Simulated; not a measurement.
# HfZr4C3: testing the lowest cell of a search, part 2 of 4

A search for HfZr4C3 left this cell lowest. How does it stand further tests, what are its properties?

DFT PBE, scalar-relativistic, plane waves, PAW. Earlier steps stand in the parts before.

## (3) Phonons at the zone centre

Input file input.yaml:

```yaml
crystal:
  lattice:
    - [1.6670213017, 0.9624551973, 13.4253994536]
    - [-1.6670213017, 0.9624551973, 13.4253994536]
    - [0.0, -1.9249103946, 13.4253994536]
  atoms:
    - { symbol: Zr, position: [0.3968941556, 0.3968941556, 0.3968941556] }
    - { symbol: Zr, position: [0.6031058444, 0.6031058444, 0.6031058444] }
    - { symbol: Zr, position: [0.1977053411, 0.1977053411, 0.1977053411] }
    - { symbol: Zr, position: [0.8022946589, 0.8022946589, 0.8022946589] }
    - { symbol: Hf, position: [0.0, 0.0, 0.0] }
    - { symbol: C, position: [0.7006151802, 0.7006151802, 0.7006151802] }
    - { symbol: C, position: [0.2993848198, 0.2993848198, 0.2993848198] }
    - { symbol: C, position: [0.5, 0.5, 0.5] }
basis:
  ecutwfc: 420
kpoints:
  mp_grid: { grid: [12, 12, 12] }
hamiltonian:
  xc: pbe
scf:
  occupations: { method: gaussian, width: 0.1 }
output:
  eigenvalues: true
phonons:
  method: dfpt
  eigenvectors: true
```

Launch:

```bash
> dft run input.yaml --threads 3 --pin off --max-ram 7680MiB --backend cpu --events-out ev --progress --plain --runs-dir out
```

Log:

```text
Warning: RAYON_NUM_THREADS=4 ignored (pool sized by the plan → 3); use --threads N
Engine: dft, aarch64-unknown-linux-gnu
Pseudopotentials: kind: paw
Pseudopotential: Zr, paw, valence charge 12, recommended cutoff 420 eV (normal), Zr.paw
Pseudopotential: Hf, paw, valence charge 26, recommended cutoff 420 eV (normal), Hf.paw
Pseudopotential: C, paw, valence charge 4, recommended cutoff 420 eV (normal), C.paw
Functional definition: PBE
  parameter kappa = 0.804
  parameter beta = 0.06672455060314922
  exchange = pbe_x(kappa = kappa, mu = beta*pi^2/3)
  correlation = pbe_c(beta = beta)
Crystal: 8 atoms, lattice volume = 129.241 Å³
Basis set: ecut = 420 eV, 2571 PW (Γ), exchange–correlation on 192×192×192 points (8 copies of the dense FFT grid, shifted against one another)
Bands: 52, of which v1, the nominal top of the filled ones, is band 43 counted from 1 (42 counted from 0)
Symmetry: 12 space group operations
k-points: 476 of 1728 (irreducible under 2 space group operations, time reversal used)
Non-local potential: Zr, projectors of the file, l = 0: 3, l = 1: 2, l = 2: 2, l = 3: 2
Non-local potential: Hf, projectors of the file, l = 0: 3, l = 1: 2, l = 2: 2, l = 3: 3
Non-local potential: C, projectors of the file, l = 0: 2, l = 1: 2, l = 2: 1
PAW form: soft (Blöchl's): semilocal exchange-correlation on the pseudo side does not see the compensation charge
PAW one-centre angular grid: Zr, 590 points (default); XC on 64 Gauss nodes
PAW one-centre angular grid: Hf, 590 points (default); XC on 64 Gauss nodes
PAW one-centre angular grid: C, 110 points (default); XC on 64 Gauss nodes
Initial density: superposition of atomic densities (neutral atoms: chi_scale 0, normalization atom), corrected by the library's trained network
Initial wavefunctions: pseudopotential atomic-orbital guess
Functional: x = pbe(κ = 0.804, μ = 0.2195149727645171), c = pbe(β = 0.06672455060314922)
SCF iter   1: F=—  HF=-33215.282599 eV  |F-HF|=—  |Δ(HF+E_count)|=         —  Δρ=6.98e-3  dr2=9.17e-1  ethr=1.77e-3  ⟨swp⟩=5.1  Hψ=83235  notcnv=0
preconditioner: auto → Kerker (q_TF=auto, 2.549 Å⁻¹)  [metal: Δε(μ)=0.003 eV  Ē_g=15.312 eV  σ=0.100 eV  W_gap=0.02  n_scr=46 (ndim 8)  ℏωp=27.3 eV  f_vac=0.000  D(μ)=3.12/eV (n_scr^D=8)]
SCF iter   2: F=—  HF=-33215.251662 eV  |F-HF|=—  |Δ(HF+E_count)|=   3.09e-2  Δρ=4.27e-3  dr2=3.97e-1  ethr=1.07e-3  ⟨swp⟩=1.0  Hψ=28560  notcnv=0  defer=4
SCF iter   3: F=—  HF=-33215.227981 eV  |F-HF|=—  |Δ(HF+E_count)|=   2.37e-2  Δρ=1.39e-3  dr2=1.95e-2  ethr=4.62e-4  ⟨swp⟩=1.5  Hψ=23988  notcnv=0  defer=4
SCF iter   4: F=—  HF=-33215.225240 eV  |F-HF|=—  |Δ(HF+E_count)|=   2.74e-3  Δρ=8.48e-4  dr2=2.57e-3  ethr=2.27e-5  ⟨swp⟩=2.1  Hψ=41724  notcnv=0  defer=4
SCF iter   5: F=—  HF=-33215.224615 eV  |F-HF|=—  |Δ(HF+E_count)|=   6.25e-4  Δρ=3.18e-4  dr2=2.06e-4  ethr=2.98e-6  ⟨swp⟩=2.0  Hψ=39606  notcnv=0  defer=4
SCF iter   6: F=—  HF=-33215.224557 eV  |F-HF|=—  |Δ(HF+E_count)|=   5.78e-5  Δρ=1.04e-4  dr2=2.91e-5  ethr=2.40e-7  ⟨swp⟩=2.0  Hψ=34502  notcnv=0  defer=4
SCF iter   7: F=—  HF=-33215.224554 eV  |F-HF|=—  |Δ(HF+E_count)|=   2.90e-6  Δρ=4.38e-5  dr2=4.18e-6  ethr=3.39e-8  ⟨swp⟩=2.0  Hψ=44004  notcnv=0  defer=4
SCF iter   8: F=—  HF=-33215.224423 eV  |F-HF|=—  |Δ(HF+E_count)|=   1.32e-4  Δρ=1.42e-5  dr2=4.34e-7  ethr=4.86e-9  ⟨swp⟩=2.0  Hψ=35677  notcnv=0  defer=1114
SCF iter   9: F=—  HF=-33215.224423 eV  |F-HF|=—  |Δ(HF+E_count)|=   1.76e-9  Δρ=5.33e-6  dr2=4.88e-8  ethr=5.05e-10  ⟨swp⟩=2.0  Hψ=44030  notcnv=0  defer=1114
SCF iter  10: F=—  HF=-33215.224423 eV  |F-HF|=—  |Δ(HF+E_count)|=   1.69e-9  Δρ=2.63e-6  dr2=1.33e-8  ethr=5.68e-11  ⟨swp⟩=2.0  Hψ=43932  notcnv=0  defer=1114
SCF iter  11: F=—  HF=-33215.224423 eV  |F-HF|=—  |Δ(HF+E_count)|=   3.69e-9  Δρ=5.96e-7  dr2=8.20e-10  ethr=1.54e-11  ⟨swp⟩=2.0  Hψ=34300  notcnv=0  defer=1114
SCF iter  12: F=—  HF=-33215.224423 eV  |F-HF|=—  |Δ(HF+E_count)|=  5.09e-11  Δρ=1.96e-7  dr2=8.14e-11  ethr=1.00e-12  ⟨swp⟩=2.0  Hψ=43684  notcnv=0  defer=1114
SCF iter  13: F=—  HF=-33215.224423 eV  |F-HF|=—  |Δ(HF+E_count)|=  5.09e-11  Δρ=9.12e-8  dr2=3.30e-11  ethr=1.00e-12  ⟨swp⟩=11.4  Hψ=119747  notcnv=0
SCF iter  14: F=-33215.224423 eV  HF=-33215.224423 eV  |F-HF|=1.46e-11  |Δ(HF+E_count)|=  7.28e-12  Δρ=4.06e-8  dr2=7.07e-12  ethr=1.00e-12  ⟨swp⟩=4.0  Hψ=103269  notcnv=0
SCF 1 converged in 14 iterations: F = -33215.224423 eV  dr2 = 7.07e-12
DFPT response loops at Γ: preconditioner auto → Kerker (q_TF=auto, 2.549 Å⁻¹) (partly filled bands, converged f_vac=0.000); β = 1.00, the filter's whole step (`scf.mixing.beta` (0.50) is not read by the response loops under this deck's `scf.mixing.preconditioner`; to damp them name `kerker` or `kerker_dos`, under which they read `scf.mixing.beta`, and type it under 1.00, their step now; both keys bind the ground state too); Broyden in place of MSR1
the response loops of the zone centre start from zero, take more passes and end by a threshold: the memory limit or budget leaves too little room for the subspace of the ground state's own states beside the solves, or none could be made (phonons.method)
```

Wall time 33 min (3 threads of Arm Neoverse V2, shared host).

Time ran out before the run ended; nothing from it is used below.

## (4) Bands, states and charges

Input file input.yaml:

```yaml
crystal:
  lattice:
    - [1.6669952395, 0.9624401502, 13.4245742676]
    - [-1.6669952395, 0.9624401502, 13.4245742676]
    - [0.0, -1.9248803005, 13.4245742676]
  atoms:
    - { symbol: Zr, position: [0.3968923589, 0.3968923589, 0.3968923589] }
    - { symbol: Zr, position: [0.6031076411, 0.6031076411, 0.6031076411] }
    - { symbol: Zr, position: [0.1977066691, 0.1977066691, 0.1977066691] }
    - { symbol: Zr, position: [0.8022933309, 0.8022933309, 0.8022933309] }
    - { symbol: Hf, position: [0.0, 0.0, 0.0] }
    - { symbol: C, position: [0.7006117138, 0.7006117138, 0.7006117138] }
    - { symbol: C, position: [0.2993882862, 0.2993882862, 0.2993882862] }
    - { symbol: C, position: [0.5, 0.5, 0.5] }
basis:
  ecutwfc: 420
kpoints:
  mp_grid: { grid: [12, 12, 12] }
  band_path:
    path:
      - [[0.0, 0.0, 0.0], [0.5, 0.5, 0.5], [0.8299068, 0.1700932, 0.5]]
      - [[0.5, -0.1700932, 0.1700932], [0.5, 0.0, 0.0], [0.0, 0.0, 0.0], [0.3350466, -0.3350466, 0.0]]
      - [[0.6649534, 0.0, 0.3350466], [0.5, 0.0, 0.5], [0.0, 0.0, 0.0]]
    npoints: 14
hamiltonian:
  xc: pbe
scf:
  occupations: { method: gaussian, width: 0.1 }
  n_extra_bands: 20
output:
  forces: true
  stress: true
  eigenvalues: true
  populations: true
  dos: { projected: true, de: 0.02, nscf_kmesh: { grid: [15, 15, 15] } }
  bader: true
  write_density: true
  write_potential: true
  elf: true
  volumetric_format: npy
```

Launch:

```bash
> dft run input.yaml --threads 1 --pin off --max-ram 2560MiB --backend cpu --events-out ev --progress --plain --runs-dir out
```

Log:

```text
Warning: RAYON_NUM_THREADS=4 ignored (pool sized by the plan → 1); use --threads N
basis.fft_grid_basis auto: the FFT boxes are laid along the combinations [[1, -1, 0], [0, 1, 0], [0, -1, 1]] of the cell's own vectors, 3.334, 13.562 and 3.334 Å long. The dense box has 24×96×24 points. Along the cell's own vectors, as sized, it would have 96×96×96, 16.00 times as many. Of the 12 symmetry operations that the crystal satisfies within crystal.symmetry.tolerance (time reversal apart; of a slab, those that keep its plane) the dense box along the cell's own vectors carries 12, and the one as laid loses 8 of those. basis.fft_grid_basis: typed keeps the cell's own vectors: state it where this run's energies or levels are differenced outside the engine with another run's, or held beside a run that keeps those vectors. Those combinations have planes normal to reciprocal vector 3, as the cell's own vectors have. Each planar average written beside output.write_density, output.write_potential has a row for each plane of the box: 24. The volumetric files lie along those combinations, not along the cell's own vectors: a cube or XSF file states them, and fields.json those of NumPy files.
scf.n_extra_bands = 20 over 43 filled bands (N_el = 86.0): the run solves 63 bands
[... 10 set-up lines as earlier in the session ...]
Crystal: 8 atoms, lattice volume = 129.229 Å³
Basis set: ecut = 420 eV, 2571 PW (Γ), FFT grids on a1−a2, a2, −a2+a3, exchange–correlation on 48×192×48 points (8 copies of the dense FFT grid, shifted against one another)
Bands: 63, of which v1, the nominal top of the filled ones, is band 43 counted from 1 (42 counted from 0)
[... 2 set-up lines as earlier in the session ...]
k-points: 189 of 1728
[... 10 set-up lines as earlier in the session ...]
SCF iter   1: F=—  HF=-33215.282362 eV  |F-HF|=—  |Δ(HF+E_count)|=         —  Δρ=6.97e-3  dr2=9.02e-1  ethr=1.77e-3  ⟨swp⟩=4.8  Hψ=38098  notcnv=0  defer=481
preconditioner: auto → Kerker (q_TF=auto, 2.549 Å⁻¹)  [metal: Δε(μ)=0.003 eV  Ē_g=17.070 eV  σ=0.100 eV  W_gap=0.02  n_scr=46 (ndim 8)  ℏωp=27.3 eV  f_vac=0.000  D(μ)=3.11/eV (n_scr^D=8)]
SCF iter   2: F=—  HF=-33215.256438 eV  |F-HF|=—  |Δ(HF+E_count)|=   2.59e-2  Δρ=4.56e-3  dr2=4.98e-1  ethr=1.05e-3  ⟨swp⟩=1.0  Hψ=13797  notcnv=0  defer=800
SCF iter   3: F=—  HF=-33215.226737 eV  |F-HF|=—  |Δ(HF+E_count)|=   2.97e-2  Δρ=1.20e-3  dr2=1.62e-2  ethr=5.79e-4  ⟨swp⟩=1.8  Hψ=10020  notcnv=0  defer=811
SCF iter   4: F=—  HF=-33215.225042 eV  |F-HF|=—  |Δ(HF+E_count)|=   1.70e-3  Δρ=8.60e-4  dr2=2.20e-3  ethr=1.88e-5  ⟨swp⟩=2.0  Hψ=16362  notcnv=0  defer=829
SCF iter   5: F=—  HF=-33215.224447 eV  |F-HF|=—  |Δ(HF+E_count)|=   5.94e-4  Δρ=2.91e-4  dr2=2.09e-4  ethr=2.56e-6  ⟨swp⟩=2.0  Hψ=15461  notcnv=0  defer=829
SCF iter   6: F=—  HF=-33215.224408 eV  |F-HF|=—  |Δ(HF+E_count)|=   3.92e-5  Δρ=7.61e-5  dr2=1.82e-5  ethr=2.43e-7  ⟨swp⟩=2.0  Hψ=13708  notcnv=0  defer=829
SCF iter   7: F=—  HF=-33215.224419 eV  |F-HF|=—  |Δ(HF+E_count)|=   1.12e-5  Δρ=2.10e-5  dr2=7.63e-7  ethr=2.12e-8  ⟨swp⟩=2.7  Hψ=18222  notcnv=0  defer=1307
SCF iter   8: F=-33215.224419 eV  HF=-33215.224419 eV  |F-HF|=3.94e-9  |Δ(HF+E_count)|=   3.27e-7  Δρ=3.76e-6  dr2=2.32e-8  ethr=1.16e-10  ⟨swp⟩=13.4  Hψ=81205  notcnv=0
SCF 1 converged in 8 iterations: F = -33215.224419 eV  dr2 = 2.32e-8
  Residual-converged pass: ⟨swp⟩=1.0  Hψ=12663  notcnv=0  max |occ|·‖R‖ = 7.1e-9 eV (tolerance 1.0e-8 eV)  dr2=2.32e-8  dr2_onsite=5.07e-8  max |Δocc| = 5.5e-11
NSCF: frozen V_eff on 101 k-points
NSCF: frozen V_eff on 344 k-points
SCF converged after 8 iterations
Free energy (F): -33215.224419 eV
Harris-Foulkes:  -33215.224419 eV  (|F-HF|=3.94e-9)
Internal energy: -33215.206388 eV  (E = F + TS)
E sigma→0 (E₀):  -33215.215403 eV
Entropy (-TS):   -0.018031 eV (-2.254 meV/atom)
Fermi energy:    14.964050 eV
--- Per-component energies (eV) ---
  E_band       = -326.737879
  E_kinetic    = 2022.065686
  E_local      = -12859.250507  (includes V_loc(G=0)·N_el)
  E_nonlocal   = -848.241151
  E_hartree    = 5743.540135
  E_xc         = -1094.442512
  E_vxc        = -1213.482902  (∫ρ·V_xc dr)
  E_paw        = -19038.600522  (= ΣΔE_a)
  E_vpaw       = 1085.099420  (= ΣTr[D̂ρ^β])
  E_aug_tail   = 0.000121  (compensation charges beyond the density's cutoff)
  E_ewald      = -7140.277637
  E_smearing   = -0.018031  (= −TS)
  E_closure    = -0.000000  (closes the sum)
  Σ components = -33215.224419   (vs F -33215.224419, Δ=0.00e0)
--- Forces (eV/Å), atoms counted from 1 ---
  atom   1  Zr    -0.00000000    -0.00000000     0.00140591
  atom   2  Zr     0.00000000     0.00000000    -0.00140591
  atom   3  Zr    -0.00000000    -0.00000000     0.00044320
  atom   4  Zr     0.00000000     0.00000000    -0.00044320
  atom   5  Hf     0.00000000     0.00000000     0.00000000
  atom   6  C      0.00000000    -0.00000000     0.00145526
  atom   7  C     -0.00000000     0.00000000    -0.00145526
  atom   8  C      0.00000000    -0.00000000    -0.00000000
  max |Σ_I F_I| component: 5.89e-29 eV/Å
--- Stress (GPa, compression-positive) ---
        0.014268       0.000000      -0.000000
        0.000000       0.014268      -0.000000
       -0.000000      -0.000000       0.022487
  P = ⅓ Tr σ = 0.0170 GPa (0.170 kbar)
--- Band table (eV; the first three rows and the last of 189) ---
  k-point 0: bands = ["-46.3357", "-33.6444", "-33.6168", "-33.6091", "-33.5445", "-15.1875", "-14.8582", "-14.8582", "-12.1174", "-11.7854", "-11.7537", "-11.4242", "-11.4176", "-11.4176", "-11.4063", "-11.4063", "-11.3925", "-11.3925", "-11.3265", "-11.3265", "3.4452", "3.6251", "3.7039", "3.7102", "3.7102", "3.7311", "3.7311", "3.7684", "4.4896", "5.1782", "9.3910", "9.9404", "11.7982", "11.9015", "11.9015", "12.2408", "12.2408", "13.0462", "13.1569", "13.1569", "13.8470", "15.3158", "15.7371", "15.7371", "16.0570", "16.0570", "16.1695", "17.0507", "17.0507", "17.4980", "17.4980", "17.8405", "17.8405", "18.0879", "18.5919", "18.6087", "18.6087", "18.8952", "19.2627", "19.2627", "20.0448", "20.2973", "20.2973"]
  k-point 1: bands = ["-46.3342", "-33.6388", "-33.6125", "-33.6050", "-33.5418", "-15.1810", "-14.8899", "-14.8652", "-12.1044", "-11.7823", "-11.7504", "-11.4695", "-11.4543", "-11.4445", "-11.4303", "-11.4161", "-11.4028", "-11.3961", "-11.3589", "-11.3297", "3.5391", "3.6301", "3.7056", "3.7119", "3.7291", "3.7307", "3.7316", "3.7651", "4.5540", "5.1922", "9.5507", "10.0924", "11.4473", "11.9213", "11.9595", "12.2461", "12.2779", "12.7247", "13.1431", "13.4066", "13.8033", "15.2606", "15.5271", "15.6851", "15.8400", "16.1912", "16.2268", "16.7960", "16.8542", "17.0465", "17.6290", "17.6438", "17.9771", "18.3055", "18.6335", "18.8117", "19.0123", "19.3768", "19.4071", "19.4713", "20.2232", "20.4203", "20.4486"]
  k-point 2: bands = ["-46.3301", "-33.6233", "-33.6008", "-33.5937", "-33.5348", "-15.1634", "-14.9754", "-14.8843", "-12.0705", "-11.7770", "-11.7481", "-11.5776", "-11.5576", "-11.5502", "-11.4654", "-11.4439", "-11.4414", "-11.4291", "-11.4032", "-11.3413", "3.6400", "3.6496", "3.7105", "3.7166", "3.7246", "3.7298", "3.7566", "3.9422", "4.7170", "5.2099", "9.9673", "10.4731", "11.2095", "11.4625", "12.0362", "12.0938", "12.3574", "12.5378", "13.0944", "13.5768", "13.7460", "14.8376", "15.0088", "15.2247", "16.1060", "16.1278", "16.4684", "16.5034", "16.7270", "16.9161", "17.6157", "17.7193", "18.2572", "18.4303", "18.7389", "19.1133", "19.5173", "19.7642", "19.9664", "20.3413", "20.6044", "20.7759", "21.0788"]
  k-point 188: bands = ["-46.3357", "-33.6444", "-33.6165", "-33.6094", "-33.5445", "-15.1875", "-14.8582", "-14.8582", "-12.1130", "-11.8276", "-11.7109", "-11.4291", "-11.4172", "-11.4172", "-11.4071", "-11.4071", "-11.3921", "-11.3921", "-11.3265", "-11.3265", "3.4492", "3.6249", "3.7039", "3.7102", "3.7102", "3.7311", "3.7311", "3.7684", "4.4737", "5.1928", "9.3571", "9.9878", "11.7368", "11.8979", "11.8979", "12.2482", "12.2482", "13.1506", "13.1506", "13.3490", "13.5066", "15.5742", "15.8516", "15.8516", "15.9038", "15.9038", "15.9714", "17.1154", "17.1154", "17.6730", "17.6730", "17.7412", "17.7412", "18.1009", "18.3489", "18.3489", "18.5953", "18.9093", "19.4220", "19.4220", "19.8951", "20.3507", "20.3507"]
--- Löwdin populations: 8 sites ---
  site symbol       q [e]
     0     Zr     11.5230
     1     Zr     11.5230
     2     Zr     11.5511
     3     Zr     11.5511
     4     Hf     25.3220
     5      C      4.7221
     6      C      4.7221
     7      C      4.7264
  spilling = 0.004177 (of n_electrons = 86.000000)
--- Bader charges: 8 sites ---
  site symbol  charge [e]  shift [e]
     0     Zr      1.1404     0.0007
     1     Zr      1.1403     0.0007
     2     Zr      1.0867     0.0007
     3     Zr      1.0867     0.0007
     4     Hf      1.8639     0.0001
     5      C     -2.0758     0.0007
     6      C     -2.0758     0.0007
     7      C     -2.1664     0.0014
  estimated error of the sums over rays = 6.2e-4 e
```

It took 5 min on 1 thread of Arm Neoverse V2, shared host; peak memory 1.8 GiB.

Site by site:

| atom | Löwdin electrons | Bader charge (e) | Bader volume (Å³) |
| --- | --- | --- | --- |
| Zr1 | 11.52 | +1.14 | 18.4 |
| Zr2 | 11.52 | +1.14 | 18.4 |
| Zr3 | 11.55 | +1.09 | 18.6 |
| Zr4 | 11.55 | +1.09 | 18.6 |
| Hf5 | 25.32 | +1.86 | 11.9 |
| C6 | 4.72 | -2.08 | 14.3 |
| C7 | 4.72 | -2.08 | 14.3 |
| C8 | 4.73 | -2.17 | 14.6 |

The Löwdin counts miss 0.36 of the 86 electrons, which the atomic orbitals do not span, so they are no charges.

bands.tsv at the labelled points (eV, zero at the Fermi level; the bands nearest the Fermi level):

| point | band 40 | band 41 | band 42 | band 43 | band 44 | band 45 | band 46 | band 47 |
| --- | --- | --- | --- | --- | --- | --- | --- | --- |
| Γ | -1.81 | -1.12 | 0.35 | 0.77 | 0.77 | 1.09 | 1.09 | 1.21 |
| T | -1.61 | -1.46 | 0.61 | 0.89 | 0.89 | 0.94 | 0.94 | 1.01 |
| H2 | -0.92 | -0.85 | -0.55 | -0.01 | 0.00 | 0.49 | 0.94 | 1.11 |
| H0 | -0.92 | -0.85 | -0.55 | -0.01 | 0.00 | 0.49 | 0.94 | 1.11 |
| L | -1.78 | -1.75 | -0.76 | -0.75 | 0.39 | 0.72 | 1.73 | 2.98 |
| Γ | -1.81 | -1.12 | 0.35 | 0.77 | 0.77 | 1.09 | 1.09 | 1.21 |
| S0 | -0.92 | -0.85 | -0.55 | -0.01 | 0.00 | 0.49 | 0.95 | 1.10 |
| S2 | -0.92 | -0.85 | -0.55 | -0.01 | 0.00 | 0.49 | 0.95 | 1.10 |
| F | -1.76 | -1.57 | -0.87 | -0.69 | 0.28 | 0.81 | 1.68 | 2.81 |
| Γ | -1.81 | -1.12 | 0.35 | 0.77 | 0.77 | 1.09 | 1.09 | 1.21 |

States per cell in windows of 1 eV, from dos.tsv and pdos.tsv (zero at the Fermi level):

```csv
from,to,total,Zr 5s,Zr 4d,Hf 5d,C 2p
-8,-7,0.00,0.00,0.00,0.00,0.00
-7,-6,0.00,0.00,0.00,0.00,0.00
-6,-5,0.65,0.05,0.13,0.11,0.28
-5,-4,3.05,0.36,0.91,0.19,1.32
-4,-3,5.45,0.48,1.48,0.57,2.65
-3,-2,8.40,0.09,2.79,0.80,4.43
-2,-1,3.81,0.51,2.12,0.33,0.63
-1,0,4.65,0.33,3.29,0.39,0.32
0,1,4.73,0.16,3.73,0.26,0.35
1,2,3.73,0.05,2.91,0.29,0.37
2,3,4.76,0.07,3.71,0.35,0.44
3,4,6.02,0.09,4.18,0.75,0.67
4,5,7.99,0.15,4.89,1.67,0.83
```

The solved bands begin to run out at 5.3 eV, so nothing above is shown.

Below -8 eV lie 60 or so more states.

The maps below are laid out on this run's own conventional cell (a, b, c = 3.334, 3.334, 40.274 Å).

Density in a lattice plane of the grid's cell (edges 3.33 and 40.27 Å, at 0.000 of the third edge), which holds Zr and Hf and C.

Ten even steps from '0' (0.11 e/Å³) to '9' (35.44 e/Å³):
```
000000
000000
000000
000000
000000
000000
000000
000000
000000
000000
000000
000000
000000
000000
000000
000000
000000
000000
000000
920002
```
Columns run along the first of these edges and rows up along the second, over one cell in 6 and 20 even steps from the bottom left corner. Atoms in the plane (fractional): Zr at (1.00, 0.40), Zr at (1.00, 0.60), Zr at (1.00, 0.20), Zr at (1.00, 0.80), Hf at (0.00, 0.00), C at (0.00, 0.70), C at (0.00, 0.30), C at (0.00, 0.50).

ELF in the same plane.

Values, 12 rows by 6 columns:
```
0.60 0.36 0.14 0.12 0.14 0.36
0.11 0.19 0.56 0.70 0.56 0.19
0.47 0.31 0.14 0.15 0.14 0.31
0.41 0.21 0.13 0.28 0.13 0.21
0.71 0.44 0.14 0.37 0.14 0.44
0.01 0.71 0.56 0.18 0.56 0.71
0.71 0.44 0.14 0.37 0.14 0.44
0.41 0.21 0.13 0.28 0.13 0.21
0.47 0.31 0.14 0.15 0.14 0.31
0.11 0.19 0.56 0.70 0.56 0.19
0.60 0.36 0.14 0.12 0.14 0.36
0.75 0.81 0.15 0.21 0.15 0.81
```
Columns run along the first of these edges and rows up along the second, over one cell in 6 and 12 even steps from the bottom left corner. Atoms in the plane (fractional): Zr at (1.00, 0.40), Zr at (1.00, 0.60), Zr at (1.00, 0.20), Zr at (1.00, 0.80), Hf at (0.00, 0.00), C at (0.00, 0.70), C at (0.00, 0.30), C at (0.00, 0.50).

Both are smooth fields of the valence electrons: close to the nuclei they are not physical.

The highest ELF values outside the cores: 0.82 between the atoms, 2.4 Å from Zr; 0.81 in the shell around C, 0.7 Å from C; 0.80 beside C, off the lines to its neighbours, 0.8 Å from C.

[end of part 2 of 4]
